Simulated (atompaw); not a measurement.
# Tellurium: generating and testing a PAW (atompaw) potential

Task: generate the file, and judge it by its logarithmic derivatives, its ghosts and its cutoff.

The numbers are computed with atompaw 4.2.0.5 (PBE, scalar-relativistic, spin-unpolarised reference atom).

## 1. The design

The settings as typed:

```
element                 : tellurium (Te, Z = 52)
type                    : PAW
frozen core             : [Kr] 4d10
valence charge          : 6
reference configuration : 5s2 5p4
partial waves           : 5s (bound): rc 1.60 bohr; 5s channel at -0.7 Ry: rc 1.60 bohr; 5p (bound): rc 2.65 bohr; 5p channel at 1.4 Ry: rc 2.65 bohr; 5d channel at 0.25 Ry: rc 2.65 bohr
local potential         : troulliermartins scheme with l = 3 at 0 Ry, radius 1.90 bohr
core correction         : smooth core density matched at 1.70 bohr
augmentation charge     : sinc compensation charge, radius 2.45 bohr; PAW radius 2.65 bohr; waves and projectors: custom rrkj gramschmidtortho
```

## 2. Generating the potential

Contents of Te.input:

```
Te 52
GGA-PBE scalarrelativistic loggrid 1500 logderivrange -3 5 201
5 5 4 0 0 0
5 1 4
0 0 0
c
c
c
c
v
c
c
c
v
c
c
2
2.65 2.45 1.90 1.70
y
-0.7
n
y
1.4
n
y
0.25
n
custom rrkj gramschmidtortho sinc
3 0 troulliermartins
1.60
1.60
2.65
2.65
2.65
PWSCFOUT
UPFDX 0.0125d0 UPFXMIN -7.d0 UPFZMESH 52.d0
END
```

The run is started by

```bash
$ atompaw < Te.input > Te.log
```

The output, the file Te (summary file):

```text
 Completed calculations for Te (AE)

 Exchange-correlation type: GGA, Perdew-Burke-Ernzerhof

 Radial integration grid is logarithmic 
 r0 =   1.6774151E-04 h =   8.7225585E-03   n =      1500 rmax =   8.0000000E+01

 Scalar relativistic calculation

 AEatom converged in  34 iterations
   nz     =  52.00
   delta  =       2.781728838986E-15

 All Electron Orbital energies:         
  n  l      occupancy      energy
  1  0      2.0000000E+00 -2.3247109E+03
  2  0      2.0000000E+00 -3.5649339E+02
  3  0      2.0000000E+00 -7.0943618E+01
  4  0      2.0000000E+00 -1.2082281E+01
  5  0      2.0000000E+00 -1.1104622E+00
  2  1      6.0000000E+00 -3.2001236E+02
  3  1      6.0000000E+00 -5.9086363E+01
  4  1      6.0000000E+00 -8.4089131E+00
  5  1      4.0000000E+00 -4.3755969E-01
  3  2      1.0000000E+01 -4.1163048E+01
  4  2      1.0000000E+01 -3.0614359E+00

 Total energy
   Total                    :   -13588.96329560059894

 ---
 Completed calculations for Te (SC)

 Exchange-correlation type: GGA, Perdew-Burke-Ernzerhof

 Radial integration grid is logarithmic 
 r0 =   1.6774151E-04 h =   8.7225585E-03   n =      1500 rmax =   8.0000000E+01

 Scalar relativistic calculation

 SCatom converged in   4 iterations
   nz     =  52.00
   delta  =       1.155502643477E-16

 Valence Electron Orbital energies:         
  n  l      occupancy      energy
   5  0      2.0000000E+00 -1.1104622E+00
   5  1      4.0000000E+00 -4.3755969E-01

 Total energy
   Total                    :   -13588.96329560156482
   Valence                  :     -362.37108569393689

 PAW parameters: 
       lmax =            2
         rc =    2.6649038790144246     
        irc =         1110
   rc_shape =    2.4636890055268146     
    rc_vloc =    1.9130255190976506     
    rc_core =    1.7079302234444003     
   Vloc: Norm-conserving Troullier-Martins with l= 3;e=   0.0000E+00
   Projector type: RRKJ pseudization + Gram-Schmidt ortho.
   Sinc^2 compensation charge shape zeroed at   2.4637E+00

 Number of basis functions     5
 No.   n  nodes  l      Energy         Cp coeff         Occ
  1    5    4    0   -0.1110462E+01  0.1000000E+01  0.2000000E+01
  2  999    5    0   -0.7000000E+00  0.2897550E-03  0.0000000E+00
  3    5    3    1   -0.4375597E+00  0.1000000E+01  0.4000000E+01
  4  999    4    1    0.1400000E+01  0.1521534E-01  0.0000000E+00
  5  999    2    2    0.2500000E+00  0.1000000E+01  0.0000000E+00

 Eigenvalues of overlap operator (in the basis of projectors):
    1        7.36284189E-03
    2        1.24628231E+00
    3        3.14752642E+00
    4        7.62813406E+00
    5        2.52389206E+01

 Orbital leakage outside PAW augmentation regions
   orb  is_core?  %out_of_sphere
   1 0    T           0.00
   2 0    T          -0.00
   3 0    T           0.00
   4 0    T           0.00
   5 0    F          19.47
   2 1    T           0.00
   3 1    T           0.00
   4 1    T           0.00
   5 1    F          43.55
   3 2    T           0.00
   4 2    T           0.20

 Summary of PAW energies
   Total valence energy     :   -362.37109671620016
   Smooth energy            :     -4.30635889935005
   One center               :   -358.06473781685008
   Smooth kinetic           :      5.66725540848891
   Vloc energy              :     -4.59516737181947
   Smooth exch-corr         :    -11.05104932320964
   One-center xc            :   -339.98082651590335
```

Wall time 3.9 s (1 thread of Intel Xeon Platinum 8488C, shared host).

All-electron and pseudo partial waves u(r) = r·R(r), from the program's wave files:

```tsv
r (bohr)	5p AE	5p PS	5s AE	5s PS
0.102	-0.0619	0.0054	-0.1402	-0.0115
0.204	0.1856	0.0213	0.2303	-0.0185
0.306	0.1280	0.0472	0.1729	-0.0168
0.408	-0.0734	0.0821	-0.1163	-0.0031
0.510	-0.2387	0.1248	-0.3369	0.0248
0.612	-0.3088	0.1737	-0.3999	0.0681
0.713	-0.2906	0.2268	-0.3298	0.1258
0.815	-0.2116	0.2833	-0.1785	0.1974
0.917	-0.0994	0.3408	0.0060	0.2794
1.019	0.0248	0.3977	0.1909	0.3679
1.121	0.1472	0.4523	0.3574	0.4584
1.223	0.2601	0.5031	0.4970	0.5460
1.325	0.3594	0.5491	0.6071	0.6257
1.427	0.4438	0.5892	0.6888	0.6934
1.529	0.5131	0.6230	0.7451	0.7455
1.631	0.5685	0.6501	0.7796	0.7796
1.733	0.6110	0.6704	0.7958	0.7958
1.835	0.6421	0.6843	0.7972	0.7972
1.937	0.6632	0.6921	0.7868	0.7868
2.038	0.6756	0.6945	0.7675	0.7675
2.140	0.6808	0.6922	0.7411	0.7411
2.242	0.6797	0.6859	0.7098	0.7098
2.344	0.6734	0.6762	0.6750	0.6750
2.446	0.6628	0.6638	0.6382	0.6382
2.548	0.6489	0.6490	0.6003	0.6003
2.650	0.6322	0.6322	0.5621	0.5621
```

## 3. Does it scatter like the atom?

Taken from the files of the generation run. The phase is arctan(r·u′/u) with u = r·R, unwrapped, with energies in Ry. A pole is an energy at which the radial function vanishes at the test radius. The pseudo phase is shifted by a multiple of π to meet the all-electron one at the reference energy. Levels narrower than the energy grid can be missing from the poles. The last column is the largest difference on the grid between −1 and +1 Ry.

| channel | radius (bohr) | reference (Ry) | poles AE | poles PS | window around the reference with phases within 0.05 rad (Ry) | largest difference near zero (rad) |
| --- | --- | --- | --- | --- | --- | --- |
| s | 2.67 | -1.11 | -0.24 | -0.24 | the whole range | 0.000 |
| p | 2.67 | -0.44 | 1.01 | -2.98, 1.01 | -2.9 to 4.0 | 0.000 |
| d | 2.67 | 0.25 | 3.19 | 0.68, 3.60 | -2.8 to 0.5 | 2.771 |

Phases (rad) along the scan:

```tsv
E (Ry)	d AE	d PS	s AE	s PS
-3.00	1.472	1.353	1.267	1.267
-2.52	1.354	1.333	1.194	1.194
-2.04	1.322	1.308	1.029	1.029
-1.56	1.286	1.275	0.361	0.361
-1.08	1.236	1.226	-1.107	-1.107
-0.60	1.158	1.149	-1.469	-1.470
-0.12	1.013	1.008	-1.596	-1.596
0.36	0.667	0.664	-1.671	-1.671
0.84	-0.238	-3.009	-1.734	-1.734
1.32	-1.025	-4.010	-1.802	-1.802
1.80	-1.313	-4.377	-1.896	-1.896
2.28	-1.444	-4.533	-2.058	-2.059
2.76	-1.521	-4.620	-2.432	-2.436
3.24	-1.576	-4.678	-3.344	-3.357
3.72	-1.621	-4.723	-4.085	-4.093
4.20	-1.664	-4.762	-4.363	-4.369
4.68	-1.712	-4.800	-4.490	-4.495
```

## 4. Plane-wave convergence, by spherical Bessel functions

A separate test, outside the generator: the pseudo-atom's Hamiltonian at the reference potential is diagonalised in spherical Bessel functions j_l(qr) that vanish at 20 bohr, with q² up to the cutoff.

All-electron valence levels (Ry): 5s -1.1105, 5p -0.4376. The lowest levels of each channel (Ry) by cutoff; the last column sums, over occupied levels, occupation times the distance from the level at 400 Ry. A positive value at high cutoff is not a bound level.

```tsv
cutoff (Ry)	s #1	s #2	p #1	p #2	d #1	f #1	Σ f·Δε (mRy)
8	-9.9274	-0.9934	-0.4363	0.0251	0.0562	0.1126	239.3
10	-10.2412	-1.0634	-0.4373	0.0250	0.0562	0.1126	95.3
12	-10.3704	-1.0953	-0.4375	0.0250	0.0562	0.1126	30.6
15	-10.4169	-1.1066	-0.4376	0.0250	0.0562	0.1126	7.9
18	-10.4349	-1.1096	-0.4376	0.0250	0.0562	0.1126	2.0
21	-10.4380	-1.1096	-0.4376	0.0250	0.0562	0.1126	1.9
25	-10.4403	-1.1097	-0.4376	0.0250	0.0562	0.1126	1.6
30	-10.4459	-1.1101	-0.4376	-0.1669	0.0562	0.1126	0.8
35	-10.4588	-1.1104	-1.5689	-0.4376	0.0562	0.1126	0.3
40	-10.4792	-1.1104	-2.1515	-0.4376	0.0562	0.1126	0.3
400	-10.5198	-1.1105	-2.9845	-0.4376	0.0562	0.1126	0.0
```

The sum stays within 10 mRy from 15 Ry and within 1 mRy from 30 Ry. The sum leaves out empty levels, which can need more. Ghost test: ghost states, bound below the all-electron valence or empty levels of the same l: s at -143.1 eV, p at -40.6 eV.

## 5. What came out

| quantity | value |
| --- | --- |
| cutoffs for 10 and 1 mRy, occupied levels | 15 Ry and 30 Ry |
| bound ghosts | s at -143.13 eV, p at -40.61 eV |
| largest phase difference near zero energy, channels read | 2.771 rad |
| lowest eigenvalue of the overlap (Bessel basis) | 0.179 (p) |
| share of valence orbitals outside the PAW sphere | 5s 19 %, 5p 44 % |
| UPF file | written |

What this shows: A bound ghost (s, p) makes it unfit for use: electrons can fall into a state that the atom doesn't have. By its cutoff, 15 Ry for the looser tolerance, it is soft on the atom at that tolerance. The slowest occupied level is 5s: taken alone it needs 18 Ry to come within 1 mRy, against 10 Ry for 5p. Near zero energy the largest phase difference among the channels read is 2.77 rad, in the d channel. The pseudo curves have poles with no partner nearby in the atom's: p at -2.98 Ry, d at 0.68 Ry. At positive energy that is a spurious or a displaced resonance. All of this concerns the isolated atom, not yet a solid.
